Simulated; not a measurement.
# Nb3B2: a trial structure relaxed, part 3 of 3

Where does Nb3B2 go from the start given, tetradymite type (R-3m, No. 166)?

DFT PBE, scalar-relativistic, plane waves, PAW.

## 4. Full relaxation

The input, input.yaml:

```yaml
crystal:
  lattice:
    - [1.6155082649, 0.9327141316, 7.603415631]
    - [-1.6155082649, 0.9327141316, 7.603415631]
    - [0.0, -1.8654282633, 7.603415631]
  atoms:
    - { symbol: Nb, position: [0.0, 0.0, 0.0] }
    - { symbol: Nb, position: [0.2177688094, 0.2177688094, 0.2177688094] }
    - { symbol: Nb, position: [0.7822311906, 0.7822311906, 0.7822311906] }
    - { symbol: B, position: [0.3934633019, 0.3934633019, 0.3934633019] }
    - { symbol: B, position: [0.6065366981, 0.6065366981, 0.6065366981] }
basis:
  ecutwfc: 420
kpoints:
  mp_grid: { grid: [12, 12, 12] }
hamiltonian:
  xc: pbe
scf:
  occupations: { method: gaussian, width: 0.1 }
output:
  forces: true
  stress: true
  eigenvalues: true
relax:
  adjacent_minimum: "off"
  f_tol: 0.01
  max_steps: 80
  cell: { stress_tol: 0.05 }
```

Launch:

```bash
$ dft run input.yaml --threads 1 --pin off --max-ram 2560MiB --backend cpu --events-out ev --progress --plain --runs-dir out
```

The program printed:

```text
Warning: RAYON_NUM_THREADS=1 ignored (pool sized by the plan → 1); use --threads N
basis.fft_grid_basis auto: the FFT boxes are laid along the combinations [[1, 0, -1], [0, 1, -1], [0, 0, 1]] of the cell's own vectors, 3.231, 3.231 and 7.829 Å long. The dense box has 24×24×54 points. Along the cell's own vectors, as sized, it would have 54×54×54, 5.06 times as many. Of the 12 symmetry operations that the crystal satisfies within crystal.symmetry.tolerance (time reversal apart; of a slab, those that keep its plane) the dense box along the cell's own vectors carries 12, and the one as laid loses 8 of those. basis.fft_grid_basis: typed keeps the cell's own vectors: state it where this run's energies or levels are differenced outside the engine with another run's, or held beside a run that keeps those vectors.
[... 9 set-up lines as earlier in the session ...]
Crystal: 5 atoms, lattice volume = 68.741 Å³
Basis set: ecut = 420 eV, 1357 PW (Γ), FFT grids on a1−a3, a2−a3, a3, exchange–correlation on 48×48×108 points (8 copies of the dense FFT grid, shifted against one another)
Bands: 28, of which v1, the nominal top of the filled ones, is band 23 counted from 1 (22 counted from 0)
[... 1 set-up line as earlier in the session ...]
Space group: R-3m (ITA 166), of the structure as read, at distance tolerance 4.1e-5 Å
k-points: 189 of 1728
[... 8 set-up lines as earlier in the session ...]
SCF iter   1: F=—  HF=-13970.963528 eV  |F-HF|=—  |Δ(HF+E_count)|=         —  Δρ=9.53e-3  dr2=4.01e-1  ethr=1.77e-3  ⟨swp⟩=4.7  Hψ=21380  notcnv=0
preconditioner: auto → Kerker (q_TF=auto, 2.542 Å⁻¹)  [metal: Δε(μ)=0.010 eV  Ē_g=5.241 eV  σ=0.100 eV  W_gap=0.06  n_scr=24 (ndim 8)  ℏωp=20.5 eV  f_vac=0.000  D(μ)=2.51/eV (n_scr^D=24)]
SCF iter   2: F=—  HF=-13970.930791 eV  |F-HF|=—  |Δ(HF+E_count)|=   3.27e-2  Δρ=3.56e-3  dr2=4.50e-2  ethr=8.91e-4  ⟨swp⟩=1.0  Hψ=6804  notcnv=0
SCF iter   3: F=—  HF=-13970.926229 eV  |F-HF|=—  |Δ(HF+E_count)|=   4.56e-3  Δρ=1.29e-3  dr2=4.91e-3  ethr=1.00e-4  ⟨swp⟩=1.5  Hψ=5375  notcnv=0
SCF iter   4: F=—  HF=-13970.925482 eV  |F-HF|=—  |Δ(HF+E_count)|=   7.47e-4  Δρ=3.29e-4  dr2=2.73e-4  ethr=1.09e-5  ⟨swp⟩=1.9  Hψ=5719  notcnv=0
SCF iter   5: F=—  HF=-13970.925427 eV  |F-HF|=—  |Δ(HF+E_count)|=   5.51e-5  Δρ=1.28e-4  dr2=2.93e-5  ethr=6.06e-7  ⟨swp⟩=2.0  Hψ=6585  notcnv=0
SCF iter   6: F=—  HF=-13970.925421 eV  |F-HF|=—  |Δ(HF+E_count)|=   5.92e-6  Δρ=2.71e-5  dr2=7.23e-7  ethr=6.51e-8  ⟨swp⟩=2.0  Hψ=6895  notcnv=0  defer=4
SCF iter   7: F=-13970.925421 eV  HF=-13970.925421 eV  |F-HF|=1.04e-8  |Δ(HF+E_count)|=   7.05e-8  Δρ=5.88e-6  dr2=2.41e-8  ethr=2.22e-10  ⟨swp⟩=7.7  Hψ=20598  notcnv=0
SCF 1 converged in 7 iterations: F = -13970.925421 eV  dr2 = 2.41e-8
relax step   1: F+E_penalty+E_count = -13970.92542061 eV  Δ(F+E_penalty+E_count) = +0.000e0 eV  max|allowed force component| = 1.350e-1 eV/Å  Δτ_max = 0.0000 Å  P = +0.240 GPa  Ω = 68.741 Å³  (7 SCF iters, dr2 threshold 1.00e-7 eV, accepted)
Crystal: 5 atoms, lattice volume = 69.681 Å³
Basis set: ecut = 420 eV, 1363 PW (Γ), FFT grids on a1−a3, a2−a3, a3, exchange–correlation on 48×48×108 points (8 copies of the dense FFT grid, shifted against one another)
[... 2 set-up lines as earlier in the session ...]
iter 1 solved again at ethr=1.95e-4 eV; its pass at ethr=3.10e-3 eV (dr2=8.78e-2 eV) is discarded
SCF iter   1: F=—  HF=-13970.919139 eV  |F-HF|=—  |Δ(HF+E_count)|=         —  Δρ=5.98e-3  dr2=8.37e-2  ethr=1.95e-4  ⟨swp⟩=1.0  Hψ=27810  notcnv=0
preconditioner: auto → Kerker (q_TF=auto, 2.537 Å⁻¹)  [metal: Δε(μ)=0.010 eV  Ē_g=5.153 eV  σ=0.100 eV  W_gap=0.06  n_scr=24 (ndim 8)  ℏωp=20.4 eV  f_vac=0.000  D(μ)=2.97/eV (n_scr^D=30)]
SCF iter   2: F=—  HF=-13970.914788 eV  |F-HF|=—  |Δ(HF+E_count)|=   4.35e-3  Δρ=3.28e-3  dr2=2.56e-2  ethr=1.86e-4  ⟨swp⟩=1.0  Hψ=5292  notcnv=0
SCF iter   3: F=—  HF=-13970.912855 eV  |F-HF|=—  |Δ(HF+E_count)|=   1.93e-3  Δρ=3.38e-4  dr2=2.60e-4  ethr=5.70e-5  ⟨swp⟩=1.5  Hψ=5481  notcnv=0
SCF iter   4: F=—  HF=-13970.912800 eV  |F-HF|=—  |Δ(HF+E_count)|=   5.47e-5  Δρ=8.03e-5  dr2=1.58e-5  ethr=5.78e-7  ⟨swp⟩=2.3  Hψ=7096  notcnv=0
iter 5 did not close the SCF: its close was put off for the readings that it lacked (scf_convergence_deferred on its scf_iter line)
SCF iter   5: F=-13970.912798 eV  HF=-13970.912798 eV  |F-HF|=2.32e-7  |Δ(HF+E_count)|=   2.31e-6  Δρ=2.24e-5  dr2=4.60e-7  ethr=3.52e-8  ⟨swp⟩=2.1  Hψ=6183  notcnv=0
SCF iter   6: F=-13970.912798 eV  HF=-13970.912798 eV  |F-HF|=5.76e-9  |Δ(HF+E_count)|=   8.99e-8  Δρ=5.53e-6  dr2=2.23e-8  ethr=1.02e-9  ⟨swp⟩=3.3  Hψ=18914  notcnv=0
the search or the solves at the SCF's close seem to have found levels that the self-consistency loop had missed (the run counts 1). By its estimate they hold under 1e-12 electrons; where the run keeps them, the occupations were computed again with them
SCF 2 converged in 6 iterations: F = -13970.912798 eV  dr2 = 2.23e-8
relax step   2: F+E_penalty+E_count = -13970.91279779 eV  Δ(F+E_penalty+E_count) = +1.262e-2 eV  max|allowed force component| = 2.136e-1 eV/Å  Δτ_max = 0.0408 Å  P = -1.313 GPa  Ω = 69.681 Å³  energy of the carried Pulay correction = -4.751e-4 eV  (6 SCF iters, dr2 threshold 5.00e-7 eV, rejected (line search))
Crystal: 5 atoms, lattice volume = 68.870 Å³
iter 1 solved again at ethr=1.10e-4 eV; its pass at ethr=3.10e-3 eV (dr2=4.96e-2 eV) is discarded
SCF iter   1: F=—  HF=-13970.931336 eV  |F-HF|=—  |Δ(HF+E_count)|=         —  Δρ=4.43e-3  dr2=5.07e-2  ethr=1.10e-4  ⟨swp⟩=1.0  Hψ=26924  notcnv=0
preconditioner: auto → Kerker (q_TF=auto, 2.541 Å⁻¹)  [metal: Δε(μ)=0.000 eV  Ē_g=5.174 eV  σ=0.100 eV  W_gap=0.00  n_scr=24 (ndim 8)  ℏωp=20.5 eV  f_vac=0.000  D(μ)=2.71/eV (n_scr^D=30)]
SCF iter   2: F=—  HF=-13970.928454 eV  |F-HF|=—  |Δ(HF+E_count)|=   2.88e-3  Δρ=2.45e-3  dr2=1.61e-2  ethr=1.10e-4  ⟨swp⟩=1.0  Hψ=5292  notcnv=0
SCF iter   3: F=—  HF=-13970.927071 eV  |F-HF|=—  |Δ(HF+E_count)|=   1.38e-3  Δρ=2.49e-4  dr2=1.23e-4  ethr=3.57e-5  ⟨swp⟩=1.5  Hψ=5491  notcnv=0
SCF iter   4: F=—  HF=-13970.927044 eV  |F-HF|=—  |Δ(HF+E_count)|=   2.71e-5  Δρ=5.87e-5  dr2=8.22e-6  ethr=2.74e-7  ⟨swp⟩=2.3  Hψ=7504  notcnv=0
SCF iter   5: F=—  HF=-13970.927043 eV  |F-HF|=—  |Δ(HF+E_count)|=   1.60e-6  Δρ=1.53e-5  dr2=1.87e-7  ethr=1.83e-8  ⟨swp⟩=2.1  Hψ=6487  notcnv=0
SCF iter   6: F=—  HF=-13970.927043 eV  |F-HF|=—  |Δ(HF+E_count)|=   2.48e-7  Δρ=3.18e-6  dr2=6.35e-9  ethr=4.16e-10  ⟨swp⟩=2.0  Hψ=7026  notcnv=0
SCF iter   7: F=—  HF=-13970.927043 eV  |F-HF|=—  |Δ(HF+E_count)|=  1.22e-10  Δρ=5.30e-7  dr2=1.85e-10  ethr=1.41e-11  ⟨swp⟩=2.1  Hψ=7095  notcnv=0
SCF iter   8: F=-13970.927043 eV  HF=-13970.927043 eV  |F-HF|=3.64e-12  |Δ(HF+E_count)|=  1.64e-11  Δρ=1.35e-7  dr2=1.44e-11  ethr=1.00e-12  ⟨swp⟩=4.3  Hψ=18499  notcnv=0
SCF 3 converged in 8 iterations: F = -13970.927043 eV  dr2 = 1.44e-11
relax step   3: F+E_penalty+E_count = -13970.92704296 eV  Δ(F+E_penalty+E_count) = -1.622e-3 eV  max|allowed force component| = 6.071e-2 eV/Å  Δτ_max = 0.0131 Å  P = +0.253 GPa  Ω = 68.870 Å³  energy of the carried Pulay correction = -6.541e-5 eV  (8 SCF iters, accepted)
Crystal: 5 atoms, lattice volume = 68.973 Å³
iter 1 solved again at ethr=1.58e-6 eV; its pass at ethr=3.10e-3 eV (dr2=7.11e-4 eV) is discarded
SCF iter   1: F=—  HF=-13970.927460 eV  |F-HF|=—  |Δ(HF+E_count)|=         —  Δρ=6.05e-4  dr2=7.09e-4  ethr=1.58e-6  ⟨swp⟩=2.0  Hψ=26832  notcnv=0
preconditioner: auto → Kerker (q_TF=auto, 2.541 Å⁻¹)  [metal: Δε(μ)=0.002 eV  Ē_g=5.173 eV  σ=0.100 eV  W_gap=0.01  n_scr=24 (ndim 8)  ℏωp=20.5 eV  f_vac=0.000  D(μ)=2.68/eV (n_scr^D=30)]
SCF iter   2: F=—  HF=-13970.927376 eV  |F-HF|=—  |Δ(HF+E_count)|=   8.39e-5  Δρ=3.01e-4  dr2=1.89e-4  ethr=1.58e-6  ⟨swp⟩=1.2  Hψ=5325  notcnv=0
SCF iter   3: F=—  HF=-13970.927342 eV  |F-HF|=—  |Δ(HF+E_count)|=   3.41e-5  Δρ=5.97e-5  dr2=6.99e-6  ethr=4.21e-7  ⟨swp⟩=1.4  Hψ=5531  notcnv=0
SCF iter   4: F=—  HF=-13970.927339 eV  |F-HF|=—  |Δ(HF+E_count)|=   2.36e-6  Δρ=1.48e-5  dr2=3.72e-7  ethr=1.55e-8  ⟨swp⟩=2.1  Hψ=6384  notcnv=0
iter 5 did not close the SCF: its close was put off for the readings that it lacked (scf_convergence_deferred on its scf_iter line)
SCF iter   5: F=-13970.927339 eV  HF=-13970.927339 eV  |F-HF|=2.02e-8  |Δ(HF+E_count)|=   9.24e-8  Δρ=5.96e-6  dr2=3.16e-8  ethr=8.28e-10  ⟨swp⟩=2.0  Hψ=7257  notcnv=0
SCF iter   6: F=-13970.927339 eV  HF=-13970.927339 eV  |F-HF|=1.60e-9  |Δ(HF+E_count)|=   7.36e-9  Δρ=9.41e-7  dr2=1.98e-9  ethr=7.02e-11  ⟨swp⟩=2.1  Hψ=15966  notcnv=0
SCF 4 converged in 6 iterations: F = -13970.927339 eV  dr2 = 1.98e-9
relax step   4: F+E_penalty+E_count = -13970.92733907 eV  Δ(F+E_penalty+E_count) = -2.961e-4 eV  max|allowed force component| = 1.336e-2 eV/Å  Δτ_max = 0.0038 Å  P = -0.098 GPa  Ω = 68.973 Å³  energy of the carried Pulay correction = -1.179e-4 eV  (6 SCF iters, dr2 threshold 3.52e-7 eV, accepted)
Crystal: 5 atoms, lattice volume = 68.926 Å³
iter 1 solved again at ethr=3.82e-7 eV; its pass at ethr=3.10e-3 eV (dr2=1.72e-4 eV) is discarded
SCF iter   1: F=—  HF=-13970.927437 eV  |F-HF|=—  |Δ(HF+E_count)|=         —  Δρ=2.30e-4  dr2=1.70e-4  ethr=3.82e-7  ⟨swp⟩=2.0  Hψ=26760  notcnv=0
preconditioner: auto → Kerker (q_TF=auto, 2.541 Å⁻¹)  [metal: Δε(μ)=0.004 eV  Ē_g=5.176 eV  σ=0.100 eV  W_gap=0.02  n_scr=24 (ndim 8)  ℏωp=20.5 eV  f_vac=0.000  D(μ)=2.65/eV (n_scr^D=30)]
SCF iter   2: F=—  HF=-13970.927429 eV  |F-HF|=—  |Δ(HF+E_count)|=   7.77e-6  Δρ=1.27e-4  dr2=5.43e-5  ethr=3.78e-7  ⟨swp⟩=1.0  Hψ=5292  notcnv=0
SCF iter   3: F=—  HF=-13970.927423 eV  |F-HF|=—  |Δ(HF+E_count)|=   5.70e-6  Δρ=1.63e-5  dr2=9.46e-7  ethr=1.21e-7  ⟨swp⟩=1.3  Hψ=5369  notcnv=0
SCF iter   4: F=—  HF=-13970.927423 eV  |F-HF|=—  |Δ(HF+E_count)|=   2.86e-7  Δρ=5.50e-6  dr2=8.55e-8  ethr=2.10e-9  ⟨swp⟩=1.3  Hψ=5392  notcnv=0
iter 5 did not close the SCF: its close was put off for the readings that it lacked (scf_convergence_deferred on its scf_iter line)
SCF iter   5: F=-13970.927423 eV  HF=-13970.927423 eV  |F-HF|=2.32e-8  |Δ(HF+E_count)|=   1.29e-8  Δρ=2.52e-6  dr2=2.55e-8  ethr=1.90e-10  ⟨swp⟩=2.0  Hψ=7029  notcnv=0
SCF iter   6: F=-13970.927423 eV  HF=-13970.927423 eV  |F-HF|=1.46e-9  |Δ(HF+E_count)|=   1.98e-9  Δρ=7.22e-7  dr2=1.62e-9  ethr=5.66e-11  ⟨swp⟩=2.0  Hψ=15676  notcnv=0
SCF 5 converged in 6 iterations: F = -13970.927423 eV  dr2 = 1.62e-9
relax step   5: F+E_penalty+E_count = -13970.92742312 eV  Δ(F+E_penalty+E_count) = -8.406e-5 eV  max|allowed force component| = 4.432e-3 eV/Å  Δτ_max = 0.0014 Å  P = +0.004 GPa  Ω = 68.926 Å³  energy of the carried Pulay correction = -9.378e-5 eV  (6 SCF iters, dr2 threshold 8.21e-8 eV, accepted)
[... 1 set-up line as earlier in the session ...]
iter 1 solved again at ethr=4.15e-8 eV; its pass at ethr=3.10e-3 eV (dr2=1.87e-5 eV) is discarded
SCF iter   1: F=—  HF=-13970.927520 eV  |F-HF|=—  |Δ(HF+E_count)|=         —  Δρ=1.53e-5  dr2=1.09e-8  ethr=4.15e-8  ⟨swp⟩=3.2  Hψ=34191  notcnv=0
preconditioner: auto → Kerker (q_TF=auto, 2.541 Å⁻¹)  [metal: Δε(μ)=0.002 eV  Ē_g=5.177 eV  σ=0.100 eV  W_gap=0.01  n_scr=24 (ndim 8)  ℏωp=20.5 eV  f_vac=0.000  D(μ)=2.65/eV (n_scr^D=30)]
SCF iter   2: F=—  HF=-13970.927520 eV  |F-HF|=—  |Δ(HF+E_count)|=   5.65e-7  Δρ=7.90e-6  dr2=2.92e-9  ethr=2.43e-11  ⟨swp⟩=2.7  Hψ=10218  notcnv=0
iter 3 did not close the SCF: its close was put off for the readings that it lacked (scf_convergence_deferred on its scf_iter line)
SCF iter   3: F=-13970.927520 eV  HF=-13970.927520 eV  |F-HF|=2.73e-11  |Δ(HF+E_count)|=   6.76e-8  Δρ=3.19e-7  dr2=2.29e-11  ethr=6.49e-12  ⟨swp⟩=2.1  Hψ=7634  notcnv=0
iter 4 did not close the SCF: its close was put off for the readings that it lacked (scf_convergence_deferred on its scf_iter line)
SCF iter   4: F=-13970.927520 eV  HF=-13970.927520 eV  |F-HF|=0.00e0  |Δ(HF+E_count)|=  3.09e-11  Δρ=8.60e-8  dr2=2.42e-12  ethr=1.00e-12  ⟨swp⟩=1.0  Hψ=5292  notcnv=0
iter 5 did not close the SCF: its close was put off for the readings that it lacked (scf_convergence_deferred on its scf_iter line)
SCF iter   5: F=-13970.927520 eV  HF=-13970.927520 eV  |F-HF|=3.64e-12  |Δ(HF+E_count)|=  1.82e-12  Δρ=1.54e-8  dr2=1.30e-13  ethr=1.00e-12  ⟨swp⟩=1.0  Hψ=5292  notcnv=0
iter 6 did not close the SCF: its close was put off for the readings that it lacked (scf_convergence_deferred on its scf_iter line)
SCF iter   6: F=-13970.927520 eV  HF=-13970.927520 eV  |F-HF|=1.82e-12  |Δ(HF+E_count)|=    0.00e0  Δρ=3.14e-9  dr2=6.40e-15  ethr=1.00e-12  ⟨swp⟩=1.0  Hψ=5292  notcnv=0
SCF iter   7: F=-13970.927520 eV  HF=-13970.927520 eV  |F-HF|=0.00e0  |Δ(HF+E_count)|=  1.82e-12  Δρ=7.18e-10  dr2=3.87e-16  ethr=1.00e-12  ⟨swp⟩=1.0  Hψ=11346  notcnv=0
SCF 6 converged in 7 iterations: F = -13970.927520 eV  dr2 = 3.87e-16
relax step   6: F+E_penalty+E_count = -13970.92751970 eV  Δ(F+E_penalty+E_count) = -9.658e-5 eV  max|allowed force component| = 4.453e-3 eV/Å  Δτ_max = 0.0000 Å  P = +0.005 GPa  Ω = 68.926 Å³  stress off target by 3.41e-2 GPa  SCF on the basis re-selected at this cell (its energy is not comparable with the rows above)  (7 SCF iters)
basis re-selected at this cell: Δ(F+E_penalty+E_count) = -9.658e-5 eV, ΔP = +0.001 GPa vs the last step (what re-selecting the basis moved, of the pressure what is left beyond the Pulay correction that the steps carried, after the strain that the cell walked since its last selection, with what the two solves' SCF thresholds leave and, on support functions, any second-order correction that the steps lacked; it is no measure of the basis error at this ecutwfc). This SCF's stress stands 3.41e-2 GPa from its target on what of the cell is left free (relax.cell.stress_tol is 5.00e-2 GPa) and its largest allowed force component is 4.45e-3 eV/Å (relax.f_tol is 1.00e-2 eV/Å): within both
SCF converged after 7 iterations
Free energy (F): -13970.927520 eV
Harris-Foulkes:  -13970.927520 eV  (|F-HF|=0.00e0)
Internal energy: -13970.914251 eV  (E = F + TS)
E sigma→0 (E₀):  -13970.920885 eV
Entropy (-TS):   -0.013269 eV (-2.654 meV/atom)
Fermi energy:    15.708101 eV
--- Per-component energies (eV) ---
  E_band       = -230.996899
  E_kinetic    = 1277.378411
  E_local      = -2270.299284  (includes V_loc(G=0)·N_el)
  E_nonlocal   = 379.566800
  E_hartree    = 712.192569
  E_xc         = -591.572018
  E_vxc        = -715.991928  (∫ρ·V_xc dr)
  E_paw        = -9375.961042  (= ΣΔE_a)
  E_vpaw       = -326.036049  (= ΣTr[D̂ρ^β])
  E_aug_tail   = 0.000013  (compensation charges beyond the density's cutoff)
  E_ewald      = -4102.219700
  E_smearing   = -0.013269  (= −TS)
  E_closure    = 0.000000  (closes the sum)
  Σ components = -13970.927520   (vs F -13970.927520, Δ=0.00e0)
--- Forces (eV/Å), atoms counted from 1 ---
  atom   1  Nb     0.00000000     0.00000000     0.00000000
  atom   2  Nb    -0.00000000    -0.00000000     0.00387683
  atom   3  Nb    -0.00000000     0.00000000    -0.00387683
  atom   4  B     -0.00000000    -0.00000000     0.00445341
  atom   5  B      0.00000000     0.00000000    -0.00445341
  max |Σ_I F_I| component: 1.73e-18 eV/Å
--- Stress (GPa, compression-positive) ---
        0.024458       0.000000       0.000000
        0.000000       0.024458       0.000000
        0.000000       0.000000      -0.034069
  P = ⅓ Tr σ = 0.0049 GPa (0.049 kbar)
--- Band table (eV; the first three rows and the last of 189) ---
  k-point 0: bands = ["-38.7693", "-38.7011", "-38.6680", "-15.1002", "-15.0083", "-14.5983", "-14.5983", "-14.5833", "-14.5833", "-14.4983", "-14.4983", "-14.4682", "6.7734", "8.9826", "10.5074", "13.2202", "13.4700", "13.4700", "14.9616", "14.9616", "15.0497", "16.1685", "16.2074", "16.2074", "16.7069", "16.7069", "17.4097", "17.4097"]
  k-point 1: bands = ["-38.7641", "-38.6982", "-38.6657", "-15.0956", "-15.0024", "-14.6318", "-14.6101", "-14.6074", "-14.5906", "-14.5319", "-14.5020", "-14.4713", "6.9256", "9.0222", "10.6955", "13.0112", "13.5718", "13.6341", "14.5327", "14.8748", "14.9523", "15.8907", "16.2299", "16.2880", "16.3998", "16.4514", "17.8629", "18.0029"]
  k-point 2: bands = ["-38.7495", "-38.6903", "-38.6597", "-15.0825", "-14.9964", "-14.7135", "-14.6699", "-14.6389", "-14.6197", "-14.6132", "-14.5127", "-14.4842", "7.3564", "9.0900", "11.2127", "12.8267", "13.6818", "13.7308", "13.8394", "14.4801", "14.7447", "15.2061", "15.8508", "16.3372", "16.7838", "16.8129", "18.3830", "18.4092"]
  k-point 188: bands = ["-38.7543", "-38.7293", "-38.6546", "-15.2377", "-14.7281", "-14.6142", "-14.6142", "-14.6117", "-14.5590", "-14.5590", "-14.5067", "-14.5067", "7.0590", "8.3048", "10.9055", "13.4409", "13.6342", "13.6342", "14.6281", "14.6281", "15.0772", "15.7376", "15.7376", "15.8187", "17.6249", "17.6249", "17.6740", "17.6740"]
--- Relaxed structure (5 steps of the walk, 4 accepted, 1 SCFs on fresh bases) ---
  F+E_penalty+E_count = -13970.92751970 eV   max|allowed force component| = 4.453e-3 eV/Å   (the final SCF, on the basis selected at the relaxed cell)
  cell:  # Å, volume = 68.9257 Å³
    - [1.614539056905994, 0.9321545591051096, 7.632966699938618]
    - [-1.614539056905994, 0.9321545591051096, 7.632966699938618]
    - [4.346712247388502e-34, -1.8643091182604126, 7.6329666999324886]
  atoms:
    - { symbol: Nb, position: [1.9012546029529085e-21, 1.901254602952854e-21, 1.901254602901887e-21] }
    - { symbol: Nb, position: [0.21825204963284794, 0.21825204963284794, 0.21825204963284792] }
    - { symbol: Nb, position: [0.7817479503671521, 0.7817479503671521, 0.781747950367152] }
    - { symbol: B, position: [0.39337917967312847, 0.39337917967312847, 0.3933791796731284] }
    - { symbol: B, position: [0.6066208203268718, 0.6066208203268718, 0.6066208203268716] }
```

It took 1.9 min on 1 thread of Arm Neoverse V1, shared host; peak memory 0.54 GiB.

The steps of the relaxation:

```
step  energy from step 1 (eV/cell)  largest force component (eV/Å)  pressure (GPa)  volume (Å³)
   1                        0.0000                          0.1350            0.24        68.74
   2                        0.0126                          0.2136           -1.31        69.68
   3                       -0.0016                          0.0607            0.25        68.87
   4                       -0.0019                          0.0134           -0.10        68.97
   5                       -0.0020                          0.0044            0.00        68.93
   6                       -0.0021                          0.0045            0.00        68.93
```

Step 1 is the start. Step 6 repeats the geometry before it on a plane-wave basis chosen anew for that cell, so its energy need not be comparable with the rows above. Step 2 was tried and not accepted.

Lengths and angles in the start's conventional setting:

|  | before | after | change |
| --- | --- | --- | --- |
| a (Å) | 3.231 | 3.229 | -0.1 % |
| b (Å) | 3.231 | 3.229 | -0.1 % |
| c (Å) | 22.810 | 22.899 | +0.4 % |
| volume (Å³/atom) | 13.75 | 13.79 | +0.3 % |
| shortest distance (Å) | 2.254 | 2.250 | -0.1 % |
| space group (0.01 Å) | R-3m | R-3m | same |

The run keeps the 12 symmetry operations of the start, so it could not have lowered the symmetry.

## 5. A run with other settings

Changes to input.yaml since step 4:

```diff
@@ -18,7 +18,8 @@
 scf:
-  occupations: { method: gaussian, width: 0.1 }
+  occupations: { method: gaussian, width: 1.0 }
+  max_iter: 80
 output:
   forces: true
+  eigenvalues: true
   stress: true
-  eigenvalues: true
 relax:
```

Launch:

```bash
$ dft run input.yaml --threads 1 --pin off --max-ram 2560MiB --backend cpu --events-out ev --progress --plain --runs-dir out
```

The program printed, cut to the lines that bear on the results:

```text
Warning: RAYON_NUM_THREADS=1 ignored (pool sized by the plan → 1); use --threads N
[...]
band count auto-derived: 32 (N_el = 45.0; filled up to band 23; 28 by the electrons, moments and atoms)
[...]
[... 4 set-up lines as earlier in the session ...]
[...]
    - [-2.8213022887650613e-33, -1.8729315294482354, 7.653376591764372]
  atoms:
    - { symbol: Nb, position: [-5.1333874280192616e-20, -5.1333874280192706e-20, -5.133387427742126e-20] }
    - { symbol: Nb, position: [0.21947438354616514, 0.21947438354616514, 0.21947438354616514] }
    - { symbol: Nb, position: [0.7805256164538349, 0.7805256164538349, 0.7805256164538348] }
    - { symbol: B, position: [0.39310813839920233, 0.39310813839920233, 0.3931081383992023] }
    - { symbol: B, position: [0.6068918616007979, 0.6068918616007979, 0.6068918616007978] }
```

Wall time 2.1 min (1 thread of Arm Neoverse V1, shared host); peak memory 0.57 GiB.

## 6. Checking the result

The run converged and reported no error. That alone doesn't make the input a sound one.

In the input, scf.occupations.width is 1.0. Occupations are smeared over electronvolts, wider than many features of the bands.

The way back: set scf.occupations.width to 0.1.

```tsv
run	ending	energy change	pressure (GPa)	gap (eV)	force (eV/Å)	cycles	time
step 4	converged	0	0.0	0.00	0.00	-	1.9 min
altered	converged	+4.6 meV/atom (σ→0)	0.0	0.00	0.01	-	2.1 min
```

Changing the smearing moves the energy by +4.6 meV/atom (σ→0 values), and the final volume goes from 68.93 to 69.75 Å³.

## 7. Results

The summary covers parts 1 to 3. Changes of volume or cell count from the first structure of part 1.

Formation energies count from the elements, computed with the same settings in runs not shown here.

| quantity | value |
| --- | --- |
| cell (conventional) | a = 3.229 Å, b = 3.229 Å, c = 22.899 Å, α = 90.00°, β = 90.00°, γ = 120.00° |
| space group | R-3m (No. 166) |
| volume | 13.79 Å³/atom |
| gap on the mesh | none (metal) |
| formation energy from the elements | -0.448 eV/atom |

The space group stayed R-3m, and from the first guess the volume went from 12.97 to 13.79 Å³/atom. With -0.45 eV/atom it lies under the elements, which doesn't yet make it stable against other compounds of them.
